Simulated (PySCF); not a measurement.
# C5H6F2: core binding energies at several levels of theory, part 2 of 4

PySCF 2.14.0. Atoms count from 0. The steps go on from the part before.

### 5 X-ray photoelectron lines: PBE0, X2C

The job: settings as JSON, then the geometry in Å.

```
{"job": {"kind": "xps", "xc": "PBE0"}, "charge": 0, "multiplicity": 1}
C      2.045641    -0.289325    -1.293572
C      1.262302    -0.509056    -0.271602
C      0.473138    -0.728914     0.748369
C     -0.888271    -0.114836     0.926311
C     -1.348278     0.828739    -0.150976
F     -0.900984     0.533546     2.126863
F     -1.792073    -1.130080     1.049984
H      2.774024     0.528391    -1.283162
H      1.999038    -0.919176    -2.188113
H      0.781542    -1.401339     1.557667
H     -0.670736     1.689396    -0.216419
H     -2.357948     1.177189     0.103638
H     -1.373751     0.316752    -1.121234
```

With the program's defaults for keys left out, this is: delta-SCF UKS PBE0, pcX-2 on the ionised atom, pcseg-1 elsewhere, spin-free X2C.

Standard output:

```text
ground state, core basis on atom 0 (C), 159 functions
  cycle   1  E = -393.44090922  |g| = 6.70e-01
  cycle   2  E = -393.37731807  |g| = 9.31e-01
  cycle   3  E = -393.52508626  |g| = 9.16e-02
  cycle   4  E = -393.52684432  |g| = 3.61e-02
  cycle   5  E = -393.52714279  |g| = 1.40e-02
  cycle   6  E = -393.52719090  |g| = 2.32e-03
  cycle   7  E = -393.52719264  |g| = 5.32e-04
  cycle   8  E = -393.52719180  |g| = 9.21e-05
  E(ground) = -393.52723868 Eh
hole in C 1s of atom 0
  cycle   1  E = -382.27925734  |g| = 1.51e+00
  cycle   2  E = -381.66540918  |g| = 1.73e+00
  cycle   3  E = -382.73906172  |g| = 4.55e-01
  cycle   4  E = -382.80106930  |g| = 2.99e-01
  cycle   5  E = -382.84583542  |g| = 6.51e-02
  cycle   6  E = -382.84763068  |g| = 1.50e-02
  cycle   7  E = -382.84777752  |g| = 3.76e-03
  cycle   8  E = -382.84780091  |g| = 2.42e-03
  cycle   9  E = -382.84781275  |g| = 1.26e-03
  cycle  10  E = -382.84781839  |g| = 7.58e-04
  cycle  11  E = -382.84781806  |g| = 2.83e-04
  E(ion) = -382.84785726 Eh   <S^2> = 0.7734   hole on atom = 1.000   binding energy = 290.601 eV
ground state, core basis on atom 1 (C), 159 functions
  cycle   1  E = -393.52989526  |g| = 6.07e-02
  cycle   2  E = -393.52971091  |g| = 3.42e-02
  cycle   3  E = -393.52975005  |g| = 3.18e-02
  cycle   4  E = -393.53000367  |g| = 9.67e-04
  cycle   5  E = -393.53000417  |g| = 2.92e-04
  E(ground) = -393.53003969 Eh
hole in C 1s of atom 1
  cycle   1  E = -382.26654729  |g| = 1.52e+00
  cycle   2  E = -381.57173492  |g| = 1.85e+00
  cycle   3  E = -382.78058315  |g| = 3.84e-01
  cycle   4  E = -382.83552143  |g| = 1.50e-01
  cycle   5  E = -382.84433500  |g| = 3.48e-02
  cycle   6  E = -382.84491415  |g| = 1.37e-02
  cycle   7  E = -382.84509501  |g| = 6.75e-03
  cycle   8  E = -382.84526676  |g| = 4.78e-03
  cycle   9  E = -382.84533960  |g| = 3.39e-03
  cycle  10  E = -382.84536410  |g| = 1.16e-03
  cycle  11  E = -382.84536499  |g| = 4.01e-04
  E(ion) = -382.84540288 Eh   <S^2> = 0.8217   hole on atom = 1.000   binding energy = 290.744 eV
ground state, core basis on atom 2 (C), 159 functions
  cycle   1  E = -393.52959405  |g| = 6.10e-02
  cycle   2  E = -393.52941388  |g| = 3.44e-02
  cycle   3  E = -393.52945062  |g| = 3.20e-02
  cycle   4  E = -393.52970568  |g| = 1.22e-03
  cycle   5  E = -393.52970473  |g| = 3.62e-04
  E(ground) = -393.52985137 Eh
hole in C 1s of atom 2
  cycle   1  E = -382.28110994  |g| = 1.52e+00
  cycle   2  E = -381.61722076  |g| = 1.80e+00
  cycle   3  E = -382.75886622  |g| = 4.32e-01
  cycle   4  E = -382.81858453  |g| = 2.48e-01
  cycle   5  E = -382.84802591  |g| = 6.31e-02
  cycle   6  E = -382.84970934  |g| = 1.62e-02
  cycle   7  E = -382.84986648  |g| = 4.59e-03
  cycle   8  E = -382.84988936  |g| = 2.77e-03
  cycle   9  E = -382.84990301  |g| = 1.53e-03
  cycle  10  E = -382.84990850  |g| = 8.05e-04
  cycle  11  E = -382.84990982  |g| = 2.82e-04
  E(ion) = -382.85000914 Eh   <S^2> = 0.7733   hole on atom = 1.000   binding energy = 290.613 eV
ground state, core basis on atom 3 (C), 159 functions
  cycle   1  E = -393.53584411  |g| = 6.57e-02
  cycle   2  E = -393.53576731  |g| = 3.86e-02
  cycle   3  E = -393.53596073  |g| = 2.25e-02
  cycle   4  E = -393.53604851  |g| = 3.84e-03
  cycle   5  E = -393.53605239  |g| = 3.33e-04
  E(ground) = -393.53625236 Eh
hole in C 1s of atom 3
  cycle   1  E = -382.14511437  |g| = 1.52e+00
  cycle   2  E = -380.02631511  |g| = 2.63e+00
  cycle   3  E = -382.57878779  |g| = 4.55e-01
  cycle   4  E = -382.63797410  |g| = 3.31e-01
  cycle   5  E = -382.69053514  |g| = 7.79e-02
  cycle   6  E = -382.69300520  |g| = 2.07e-02
  cycle   7  E = -382.69321992  |g| = 6.70e-03
  cycle   8  E = -382.69324239  |g| = 3.69e-03
  cycle   9  E = -382.69325150  |g| = 1.40e-03
  cycle  10  E = -382.69325404  |g| = 1.13e-03
  cycle  11  E = -382.69325379  |g| = 3.13e-04
  E(ion) = -382.69342725 Eh   <S^2> = 0.7662   hole on atom = 1.000   binding energy = 295.048 eV
ground state, core basis on atom 4 (C), 159 functions
  cycle   1  E = -393.52594947  |g| = 6.07e-02
  cycle   2  E = -393.52590197  |g| = 2.53e-02
  cycle   3  E = -393.52590100  |g| = 2.47e-02
  cycle   4  E = -393.52603945  |g| = 4.18e-03
  cycle   5  E = -393.52604297  |g| = 4.57e-04
  E(ground) = -393.52604799 Eh
hole in C 1s of atom 4
  cycle   1  E = -382.29684164  |g| = 1.51e+00
  cycle   2  E = -382.00500268  |g| = 1.54e+00
  cycle   3  E = -382.81131349  |g| = 2.78e-01
  cycle   4  E = -382.83271205  |g| = 1.53e-01
  cycle   5  E = -382.84024983  |g| = 2.25e-02
  cycle   6  E = -382.84043039  |g| = 1.06e-02
  cycle   7  E = -382.84049195  |g| = 3.03e-03
  cycle   8  E = -382.84049851  |g| = 1.26e-03
  cycle   9  E = -382.84050061  |g| = 3.54e-04
  E(ion) = -382.84051612 Eh   <S^2> = 0.7621   hole on atom = 1.000   binding energy = 290.768 eV
ground state, core basis on atom 5 (F), 159 functions
  cycle   1  E = -393.57690938  |g| = 1.09e-01
  cycle   2  E = -393.57680630  |g| = 4.10e-02
  cycle   3  E = -393.57678605  |g| = 4.30e-02
  cycle   4  E = -393.57706032  |g| = 2.85e-03
  cycle   5  E = -393.57706322  |g| = 7.85e-04
  cycle   6  E = -393.57706166  |g| = 2.02e-04
  E(ground) = -393.57687199 Eh
hole in F 1s of atom 5
  cycle   1  E = -367.24755956  |g| = 2.60e+00
  cycle   2  E = -367.20380439  |g| = 2.10e+00
  cycle   3  E = -368.08528715  |g| = 4.24e-01
  cycle   4  E = -368.11069113  |g| = 3.24e-01
  cycle   5  E = -368.15436875  |g| = 3.77e-02
  cycle   6  E = -368.15488109  |g| = 1.59e-02
  cycle   7  E = -368.15499566  |g| = 4.23e-03
  cycle   8  E = -368.15500410  |g| = 1.43e-03
  cycle   9  E = -368.15500563  |g| = 4.03e-04
  E(ion) = -368.15477061 Eh   <S^2> = 0.7556   hole on atom = 1.000   binding energy = 691.771 eV
```

Wall time 54 s (1 thread of Arm Neoverse V1, shared host); peak memory 0.71 GiB.

The holes in one table. −ε is the ground-state orbital energy:

```tsv
hole	stands for	environment	ΔSCF (eV)	−ε (eV)	⟨S²⟩
C1s on C0	C0	terminal carbon of a cumulated C=C=C unit	290.60	279.1	0.773
C1s on C1	C1	central carbon of an allene	290.74	279.5	0.822
C1s on C2	C2	terminal carbon of a cumulated C=C=C unit	290.61	279.1	0.773
C1s on C3	C3	allylic fully substituted sp3 carbon bonded to 2 F	295.05	283.0	0.766
C1s on C4	C4	methyl carbon	290.77	278.6	0.762
F1s on F5	F5, F6	fluorine of a CF2 group	691.77	674.7	0.756
```

Each hole run stands for the others of its class of like atoms.

### 6 Core-electron binding energies: PBE, X2C

The job, as its differences from that of step 5:

```diff
@@ -1,2 +1,2 @@
-{"job": {"kind": "xps", "xc": "PBE0"}, "charge": 0, "multiplicity": 1}
+{"job": {"kind": "xps", "xc": "PBE"}, "charge": 0, "multiplicity": 1}
 C      2.045641    -0.289325    -1.293572
```

Level: delta-SCF UKS PBE, pcX-2 on the ionised atom, pcseg-1 elsewhere, spin-free X2C.

Standard output:

```text
ground state, core basis on atom 0 (C), 159 functions
  cycle   1  E = -393.40883906  |g| = 7.25e-01
  cycle   2  E = -393.23102270  |g| = 1.24e+00
  cycle   3  E = -393.50782752  |g| = 1.79e-01
  cycle   4  E = -393.51517321  |g| = 6.30e-02
  cycle   5  E = -393.51601393  |g| = 3.34e-02
  cycle   6  E = -393.51629900  |g| = 4.48e-03
  cycle   7  E = -393.51630291  |g| = 1.69e-03
  cycle   8  E = -393.51630488  |g| = 4.74e-04
  E(ground) = -393.51637100 Eh
hole in C 1s of atom 0
  cycle   1  E = -382.28476532  |g| = 1.52e+00
  cycle   2  E = -380.16633287  |g| = 2.38e+00
  cycle   3  E = -382.37277983  |g| = 9.13e-01
  cycle   4  E = -382.72008473  |g| = 5.29e-01
  cycle   5  E = -382.83888598  |g| = 1.85e-01
  cycle   6  E = -382.85154535  |g| = 6.84e-02
  cycle   7  E = -382.85335516  |g| = 2.56e-02
  cycle   8  E = -382.85361469  |g| = 7.33e-03
  cycle   9  E = -382.85364372  |g| = 9.68e-04
  cycle  10  E = -382.85364403  |g| = 6.51e-04
  cycle  11  E = -382.85364378  |g| = 2.80e-04
  E(ion) = -382.85369862 Eh   <S^2> = 0.7662   hole on atom = 1.000   binding energy = 290.146 eV
ground state, core basis on atom 1 (C), 159 functions
  cycle   1  E = -393.51872040  |g| = 7.60e-02
  cycle   2  E = -393.51778098  |g| = 6.58e-02
  cycle   3  E = -393.51779248  |g| = 6.55e-02
  cycle   4  E = -393.51889965  |g| = 3.74e-03
  cycle   5  E = -393.51890138  |g| = 1.06e-03
  cycle   6  E = -393.51890157  |g| = 4.51e-04
  E(ground) = -393.51895080 Eh
hole in C 1s of atom 1
  cycle   1  E = -382.27520579  |g| = 1.53e+00
  cycle   2  E = -378.66082720  |g| = 2.95e+00
  cycle   3  E = -382.35758545  |g| = 9.94e-01
  cycle   4  E = -382.67981851  |g| = 5.81e-01
  cycle   5  E = -382.78892548  |g| = 3.44e-01
  cycle   6  E = -382.84367405  |g| = 1.23e-01
  cycle   7  E = -382.85062988  |g| = 3.99e-02
  cycle   8  E = -382.85132264  |g| = 8.48e-03
  cycle   9  E = -382.85137168  |g| = 2.25e-03
  cycle  10  E = -382.85137933  |g| = 1.63e-03
  cycle  11  E = -382.85138316  |g| = 9.60e-04
  cycle  12  E = -382.85138336  |g| = 1.55e-04
  E(ion) = -382.85143692 Eh   <S^2> = 0.7885   hole on atom = 1.000   binding energy = 290.278 eV
ground state, core basis on atom 2 (C), 159 functions
  cycle   1  E = -393.51802131  |g| = 7.58e-02
  cycle   2  E = -393.51717554  |g| = 6.23e-02
  cycle   3  E = -393.51700144  |g| = 6.62e-02
  cycle   4  E = -393.51816872  |g| = 5.98e-03
  cycle   5  E = -393.51817797  |g| = 1.23e-03
  cycle   6  E = -393.51817804  |g| = 4.83e-04
  E(ground) = -393.51837821 Eh
hole in C 1s of atom 2
  cycle   1  E = -382.28554588  |g| = 1.53e+00
  cycle   2  E = -380.73438737  |g| = 2.32e+00
  cycle   3  E = -382.60608370  |g| = 6.85e-01
  cycle   4  E = -382.70587612  |g| = 5.23e-01
  cycle   5  E = -382.84218807  |g| = 1.61e-01
  cycle   6  E = -382.85307446  |g| = 5.30e-02
  cycle   7  E = -382.85447305  |g| = 1.07e-02
  cycle   8  E = -382.85451533  |g| = 4.57e-03
  cycle   9  E = -382.85452538  |g| = 1.70e-03
  cycle  10  E = -382.85452680  |g| = 5.49e-04
  cycle  11  E = -382.85452634  |g| = 2.21e-04
  E(ion) = -382.85466635 Eh   <S^2> = 0.7666   hole on atom = 1.000   binding energy = 290.174 eV
ground state, core basis on atom 3 (C), 159 functions
  cycle   1  E = -393.52385756  |g| = 8.11e-02
  cycle   2  E = -393.52334143  |g| = 6.58e-02
  cycle   3  E = -393.52381732  |g| = 4.26e-02
  cycle   4  E = -393.52411099  |g| = 9.81e-03
  cycle   5  E = -393.52413217  |g| = 2.19e-03
  cycle   6  E = -393.52413218  |g| = 5.58e-04
  cycle   7  E = -393.52413214  |g| = 5.44e-05
  E(ground) = -393.52439326 Eh
hole in C 1s of atom 3
  cycle   1  E = -382.15490866  |g| = 1.53e+00
  cycle   2  E = -375.55134979  |g| = 3.66e+00
  cycle   3  E = -380.57538485  |g| = 2.12e+00
  cycle   4  E = -382.64595566  |g| = 4.11e-01
  cycle   5  E = -382.66215167  |g| = 3.43e-01
  cycle   6  E = -382.70305793  |g| = 7.48e-02
  cycle   7  E = -382.70546437  |g| = 2.44e-02
  cycle   8  E = -382.70572613  |g| = 8.90e-03
  cycle   9  E = -382.70575699  |g| = 5.33e-03
  cycle  10  E = -382.70577220  |g| = 8.08e-04
  cycle  11  E = -382.70577396  |g| = 4.09e-04
  E(ion) = -382.70600210 Eh   <S^2> = 0.7626   hole on atom = 1.000   binding energy = 294.383 eV
ground state, core basis on atom 4 (C), 159 functions
  cycle   1  E = -393.51503597  |g| = 7.58e-02
  cycle   2  E = -393.51474932  |g| = 4.48e-02
  cycle   3  E = -393.51455159  |g| = 5.16e-02
  cycle   4  E = -393.51511976  |g| = 1.32e-02
  cycle   5  E = -393.51516794  |g| = 1.85e-03
  cycle   6  E = -393.51516908  |g| = 6.00e-04
  cycle   7  E = -393.51516822  |g| = 1.51e-04
  E(ground) = -393.51516555 Eh
hole in C 1s of atom 4
  cycle   1  E = -382.30004589  |g| = 1.52e+00
  cycle   2  E = -381.28799495  |g| = 2.05e+00
  cycle   3  E = -382.76547266  |g| = 4.41e-01
  cycle   4  E = -382.78575774  |g| = 3.85e-01
  cycle   5  E = -382.84155042  |g| = 8.65e-02
  cycle   6  E = -382.84431761  |g| = 5.09e-02
  cycle   7  E = -382.84571689  |g| = 8.78e-03
  cycle   8  E = -382.84575401  |g| = 2.26e-03
  cycle   9  E = -382.84575489  |g| = 1.37e-03
  cycle  10  E = -382.84575551  |g| = 5.12e-04
  cycle  11  E = -382.84575586  |g| = 2.09e-04
  E(ion) = -382.84577382 Eh   <S^2> = 0.7600   hole on atom = 1.000   binding energy = 290.329 eV
ground state, core basis on atom 5 (F), 159 functions
  cycle   1  E = -393.56543250  |g| = 1.37e-01
  cycle   2  E = -393.56495099  |g| = 6.55e-02
  cycle   3  E = -393.56437923  |g| = 8.80e-02
  cycle   4  E = -393.56559592  |g| = 9.45e-03
  cycle   5  E = -393.56561685  |g| = 2.64e-03
  cycle   6  E = -393.56561867  |g| = 7.15e-04
  cycle   7  E = -393.56561906  |g| = 1.57e-04
  E(ground) = -393.56537934 Eh
hole in F 1s of atom 5
  cycle   1  E = -367.24346639  |g| = 2.62e+00
  cycle   2  E = -365.41309259  |g| = 2.85e+00
  cycle   3  E = -366.35686608  |g| = 1.77e+00
  cycle   4  E = -367.98442582  |g| = 5.92e-01
  cycle   5  E = -368.05845517  |g| = 4.20e-01
  cycle   6  E = -368.14808667  |g| = 1.23e-01
  cycle   7  E = -368.15313683  |g| = 6.11e-02
  cycle   8  E = -368.15502558  |g| = 1.14e-02
  cycle   9  E = -368.15504647  |g| = 9.46e-03
  cycle  10  E = -368.15508217  |g| = 1.08e-03
  cycle  11  E = -368.15508292  |g| = 2.93e-04
  E(ion) = -368.15477610 Eh   <S^2> = 0.7545   hole on atom = 1.000   binding energy = 691.458 eV
```

Wall time 30 s (1 thread of Arm Neoverse V1, shared host); peak memory 0.58 GiB.

The holes in one table. −ε is the ground-state orbital energy:

```tsv
hole	stands for	environment	ΔSCF (eV)	−ε (eV)	⟨S²⟩
C1s on C0	C0	terminal carbon of a cumulated C=C=C unit	290.15	269.7	0.766
C1s on C1	C1	central carbon of an allene	290.28	270.1	0.789
C1s on C2	C2	terminal carbon of a cumulated C=C=C unit	290.17	269.8	0.767
C1s on C3	C3	allylic fully substituted sp3 carbon bonded to 2 F	294.38	273.5	0.763
C1s on C4	C4	methyl carbon	290.33	269.3	0.760
F1s on F5	F5, F6	fluorine of a CF2 group	691.46	660.6	0.754
```

Each hole run stands for the others of its class of like atoms.

### 7 X-ray photoelectron lines: HF, X2C

The job, as its differences from that of step 6:

```diff
@@ -1,2 +1,2 @@
-{"job": {"kind": "xps", "xc": "PBE"}, "charge": 0, "multiplicity": 1}
+{"job": {"kind": "xps", "xc": "HF"}, "charge": 0, "multiplicity": 1}
 C      2.045641    -0.289325    -1.293572
```

With the program's defaults for keys left out, this is: delta-SCF UKS HF, pcX-2 on the ionised atom, pcseg-1 elsewhere, spin-free X2C.

Standard output:

```text
ground state, core basis on atom 0 (C), 159 functions
  cycle   1  E = -391.65263955  |g| = 7.78e-01
  cycle   2  E = -391.76724605  |g| = 4.52e-01
  cycle   3  E = -391.80413329  |g| = 7.79e-02
  cycle   4  E = -391.80624306  |g| = 2.07e-02
  cycle   5  E = -391.80638431  |g| = 5.07e-03
  cycle   6  E = -391.80639687  |g| = 1.78e-03
  cycle   7  E = -391.80639885  |g| = 7.03e-04
  cycle   8  E = -391.80639914  |g| = 1.95e-04
  E(ground) = -391.80639914 Eh
hole in C 1s of atom 0
  cycle   1  E = -380.53909460  |g| = 1.49e+00
  cycle   2  E = -380.87313772  |g| = 8.33e-01
  cycle   3  E = -381.10418420  |g| = 1.22e-01
  cycle   4  E = -381.11216663  |g| = 3.65e-02
  cycle   5  E = -381.11337850  |g| = 2.10e-02
  cycle   6  E = -381.11438533  |g| = 1.39e-02
  cycle   7  E = -381.11491544  |g| = 9.93e-03
  cycle   8  E = -381.11541008  |g| = 7.35e-03
  cycle   9  E = -381.11583353  |g| = 5.07e-03
  cycle  10  E = -381.11601040  |g| = 4.49e-03
  cycle  11  E = -381.11614420  |g| = 4.16e-03
  cycle  12  E = -381.11641580  |g| = 3.39e-03
  cycle  13  E = -381.11666920  |g| = 1.94e-03
  cycle  14  E = -381.11672492  |g| = 7.58e-04
  cycle  15  E = -381.11672610  |g| = 3.40e-04
  E(ion) = -381.11672610 Eh   <S^2> = 0.9623   hole on atom = 1.000   binding energy = 290.881 eV
ground state, core basis on atom 1 (C), 159 functions
  cycle   1  E = -391.80967182  |g| = 2.89e-02
  cycle   2  E = -391.80976620  |g| = 6.64e-03
  cycle   3  E = -391.80977565  |g| = 3.64e-03
  cycle   4  E = -391.80977879  |g| = 4.06e-04
  E(ground) = -391.80977879 Eh
hole in C 1s of atom 1
  cycle   1  E = -380.52356726  |g| = 1.50e+00
  cycle   2  E = -380.78415807  |g| = 9.85e-01
  cycle   3  E = -381.10341362  |g| = 1.33e-01
  cycle   4  E = -381.11387050  |g| = 4.15e-02
  cycle   5  E = -381.11614557  |g| = 2.92e-02
  cycle   6  E = -381.11900095  |g| = 2.45e-02
  cycle   7  E = -381.12129357  |g| = 2.30e-02
  cycle   8  E = -381.12527344  |g| = 1.96e-02
  cycle   9  E = -381.12949238  |g| = 1.27e-02
  cycle  10  E = -381.12946450  |g| = 7.77e-03
  cycle  11  E = -381.12977566  |g| = 2.37e-03
  cycle  12  E = -381.12978591  |g| = 1.05e-03
  cycle  13  E = -381.12979064  |g| = 3.73e-04
  E(ion) = -381.12979064 Eh   <S^2> = 1.3409   hole on atom = 1.000   binding energy = 290.617 eV
ground state, core basis on atom 2 (C), 159 functions
  cycle   1  E = -391.81043679  |g| = 3.04e-02
  cycle   2  E = -391.81057198  |g| = 7.56e-03
  cycle   3  E = -391.81058514  |g| = 4.15e-03
  cycle   4  E = -391.81058929  |g| = 4.91e-04
  E(ground) = -391.81058929 Eh
hole in C 1s of atom 2
  cycle   1  E = -380.54497861  |g| = 1.50e+00
  cycle   2  E = -380.85828241  |g| = 8.66e-01
  cycle   3  E = -381.11008748  |g| = 1.33e-01
  cycle   4  E = -381.11877400  |g| = 3.80e-02
  cycle   5  E = -381.11992190  |g| = 2.07e-02
  cycle   6  E = -381.12079414  |g| = 1.35e-02
  cycle   7  E = -381.12134178  |g| = 9.33e-03
  cycle   8  E = -381.12176715  |g| = 6.85e-03
  cycle   9  E = -381.12208404  |g| = 4.92e-03
  cycle  10  E = -381.12224592  |g| = 4.30e-03
  cycle  11  E = -381.12237637  |g| = 3.95e-03
  cycle  12  E = -381.12262229  |g| = 3.21e-03
  cycle  13  E = -381.12286264  |g| = 1.77e-03
  cycle  14  E = -381.12290938  |g| = 6.76e-04
  cycle  15  E = -381.12290977  |g| = 3.53e-04
  E(ion) = -381.12290977 Eh   <S^2> = 0.9414   hole on atom = 1.000   binding energy = 290.827 eV
ground state, core basis on atom 3 (C), 159 functions
  cycle   1  E = -391.81815562  |g| = 4.04e-02
  cycle   2  E = -391.81838103  |g| = 1.01e-02
  cycle   3  E = -391.81839985  |g| = 4.43e-03
  cycle   4  E = -391.81840407  |g| = 8.31e-04
  cycle   5  E = -391.81840432  |g| = 2.96e-04
  E(ground) = -391.81840432 Eh
hole in C 1s of atom 3
  cycle   1  E = -380.39673138  |g| = 1.49e+00
  cycle   2  E = -380.65688630  |g| = 9.41e-01
  cycle   3  E = -380.92969509  |g| = 1.87e-01
  cycle   4  E = -380.94301207  |g| = 4.99e-02
  cycle   5  E = -380.94440925  |g| = 2.15e-02
  cycle   6  E = -380.94516573  |g| = 1.39e-02
  cycle   7  E = -380.94570980  |g| = 8.25e-03
  cycle   8  E = -380.94593467  |g| = 4.77e-03
  cycle   9  E = -380.94602348  |g| = 3.30e-03
  cycle  10  E = -380.94606752  |g| = 2.89e-03
  cycle  11  E = -380.94611403  |g| = 2.74e-03
  cycle  12  E = -380.94616789  |g| = 2.65e-03
  cycle  13  E = -380.94630671  |g| = 2.42e-03
  cycle  14  E = -380.94657359  |g| = 1.69e-03
  cycle  15  E = -380.94662140  |g| = 1.22e-03
  cycle  16  E = -380.94665578  |g| = 7.08e-04
  cycle  17  E = -380.94665747  |g| = 7.33e-04
  cycle  18  E = -380.94666233  |g| = 4.19e-04
  E(ion) = -380.94666233 Eh   <S^2> = 0.9136   hole on atom = 1.000   binding energy = 295.835 eV
ground state, core basis on atom 4 (C), 159 functions
  cycle   1  E = -391.80571052  |g| = 2.64e-02
  cycle   2  E = -391.80579418  |g| = 6.14e-03
  cycle   3  E = -391.80580226  |g| = 2.60e-03
  cycle   4  E = -391.80580407  |g| = 6.14e-04
  cycle   5  E = -391.80580422  |g| = 2.25e-04
  E(ground) = -391.80580422 Eh
hole in C 1s of atom 4
  cycle   1  E = -380.56023701  |g| = 1.49e+00
  cycle   2  E = -380.93376440  |g| = 7.15e-01
  cycle   3  E = -381.09738497  |g| = 1.01e-01
  cycle   4  E = -381.10146242  |g| = 2.76e-02
  cycle   5  E = -381.10197572  |g| = 1.59e-02
  cycle   6  E = -381.10241235  |g| = 7.96e-03
  cycle   7  E = -381.10256392  |g| = 2.64e-03
  cycle   8  E = -381.10257517  |g| = 9.71e-04
  cycle   9  E = -381.10257692  |g| = 4.00e-04
  E(ion) = -381.10257692 Eh   <S^2> = 0.7829   hole on atom = 1.000   binding energy = 291.250 eV
ground state, core basis on atom 5 (F), 159 functions
  cycle   1  E = -391.85990352  |g| = 4.10e-02
  cycle   2  E = -391.86002170  |g| = 7.47e-03
  cycle   3  E = -391.86003016  |g| = 3.75e-03
  cycle   4  E = -391.86003238  |g| = 5.47e-04
  cycle   5  E = -391.86003248  |g| = 2.03e-04
  E(ground) = -391.86003248 Eh
hole in F 1s of atom 5
  cycle   1  E = -365.53547840  |g| = 2.56e+00
  cycle   2  E = -366.20294061  |g| = 1.17e+00
  cycle   3  E = -366.43043771  |g| = 9.05e-02
  cycle   4  E = -366.43278409  |g| = 2.71e-02
  cycle   5  E = -366.43313141  |g| = 1.30e-02
  cycle   6  E = -366.43326268  |g| = 3.79e-03
  cycle   7  E = -366.43327667  |g| = 1.17e-03
  cycle   8  E = -366.43327831  |g| = 5.63e-04
  cycle   9  E = -366.43327894  |g| = 3.37e-04
  E(ion) = -366.43327894 Eh   <S^2> = 0.7616   hole on atom = 1.000   binding energy = 691.897 eV
```

Wall time 37 s (1 thread of Arm Neoverse V1, shared host); peak memory 0.54 GiB.

Binding energies by hole, beside the orbital energy of the ground state; the difference holds orbital relaxation and, for a density functional, its self-interaction error:

```tsv
hole	stands for	environment	ΔSCF (eV)	−ε (eV)	⟨S²⟩
C1s on C0	C0	terminal carbon of a cumulated C=C=C unit	290.88 (doubtful)	306.6	0.962
C1s on C1	C1	central carbon of an allene	290.62 (doubtful)	307.1	1.341
C1s on C2	C2	terminal carbon of a cumulated C=C=C unit	290.83 (doubtful)	306.6	0.941
C1s on C3	C3	allylic fully substituted sp3 carbon bonded to 2 F	295.84 (doubtful)	310.8	0.914
C1s on C4	C4	methyl carbon	291.25	306.0	0.783
F1s on F5	F5, F6	fluorine of a CF2 group	691.90	716.3	0.762
```

Each hole run stands for the others of its class of like atoms.

Doubtful: the ion did not converge, its hole moved, or its ⟨S²⟩ is well above 0.75.

(Part 2 of 4 ends here.)
